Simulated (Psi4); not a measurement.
# GeHF (SMILES [F][GeH]) at wB97X-D/cc-pVTZ (density fitting, sweep point 8)

Wanted: the energy of GeHF. 

The results are computed with Psi4 1.11.

5 further runs of the same task are left out: 5 set aside as unsound or not needed.

## 1. The molecule

GeHF: 3 atoms, total charge 0, spin state singlet. As SMILES, `[F][GeH]`. The coordinates come from a PBE0-D4/def2-TZVP relaxation.

Bond lengths: F1–Ge2 1.757 Å, Ge2–H3 1.609 Å. Angles: F1–Ge2–H3 94.2°.

## 2. A single-point energy at wB97X-D/cc-pVTZ (density fitting, sweep point 8)

Contents of calc.in:

```
memory 1.6 GB

molecule system {
  0 1
  F      0.672100     1.012600     0.469700
  Ge    -0.657900     0.195200    -0.335600
  H     -0.025200    -1.272700    -0.147400
  symmetry c1
}

set basis cc-pVTZ
set scf_type df
set guess sadno

result, w = energy("wb97x-d", return_wfn=True)
```

On the command line:

```bash
$ psi4 -i calc.in -o calc.out -n 1
```

calc.out:

```text
[...]
  Running in c1 symmetry.
[...]
  Nuclear repulsion =   99.212640357430828
[...]
  Multiplicity = 1
[...]
  Nalpha       = 21
  Nbeta        = 21
[...]
    Number of basis functions: 87
[...]
   @DF-RKS iter   1: -2176.34637861711099   -2.17635e+03   2.55962e-02 DIIS/ADIIS
[...]
   @DF-RKS iter   9: -2177.56300523816572   -1.46585e-07   7.46195e-07 DIIS
[...]
    Orbital Energies [Eh]
    ---------------------
    Doubly Occupied:
       1A   -399.039498     2A    -49.987678     3A    -44.487073
       4A    -44.484513     5A    -44.483059     6A    -24.775203
       7A     -6.367611     8A     -4.536937     9A     -4.529275
      10A     -4.523245    11A     -1.356698    12A     -1.346758
      13A     -1.341398    14A     -1.341262    15A     -1.335073
      16A     -1.234697    17A     -0.625940    18A     -0.503207
      19A     -0.494744    20A     -0.473103    21A     -0.332394
[...]
  @DF-RKS Final Energy: -2177.56300523816572
   => Energetics <=
    Nuclear Repulsion Energy =             99.2126403574308284
    One-Electron Energy =               -3232.4536379196388225
    Two-Electron Energy =                1022.4849640571252394
    DFT Exchange-Correlation Energy =     -66.8067900706163726
    Empirical Dispersion Energy =          -0.0001816624661205
    VV10 Nonlocal Energy =                  0.0000000000000000
    Total Energy =                      -2177.5630052381657151
[...]
 Multipole Moments:
 ------------------------------------------------------------------------------------
     Multipole            Electronic (a.u.)      Nuclear  (a.u.)        Total (a.u.)
 ------------------------------------------------------------------------------------
 L = 1.  Multiply by 2.5417464519 to convert [e a0] to [Debye]
 Dipole X            :         -2.8143334            2.1520645           -0.6622689
 Dipole Y            :          0.4406733           -0.7472827           -0.3066094
 Dipole Z            :          0.0000000           -0.0000000            0.0000000
 Magnitude           :                                                    0.7298009
[...]
```

Wall time 6.9 s (1 thread of Intel Xeon Platinum 8488C (Sapphire Rapids), shared host); peak memory 0.81 GiB.

## 3. What came out

Level: wB97X-D/cc-pVTZ (density fitting, sweep point 8).

| quantity | value |
| --- | --- |
| total energy | -2177.56301 Eh |
| dipole moment | 1.85 D |
| HOMO energy | -9.04 eV |
| LUMO energy | -1.09 eV |
| HOMO–LUMO gap | 7.95 eV |
| dispersion energy | -0.48 kJ/mol |
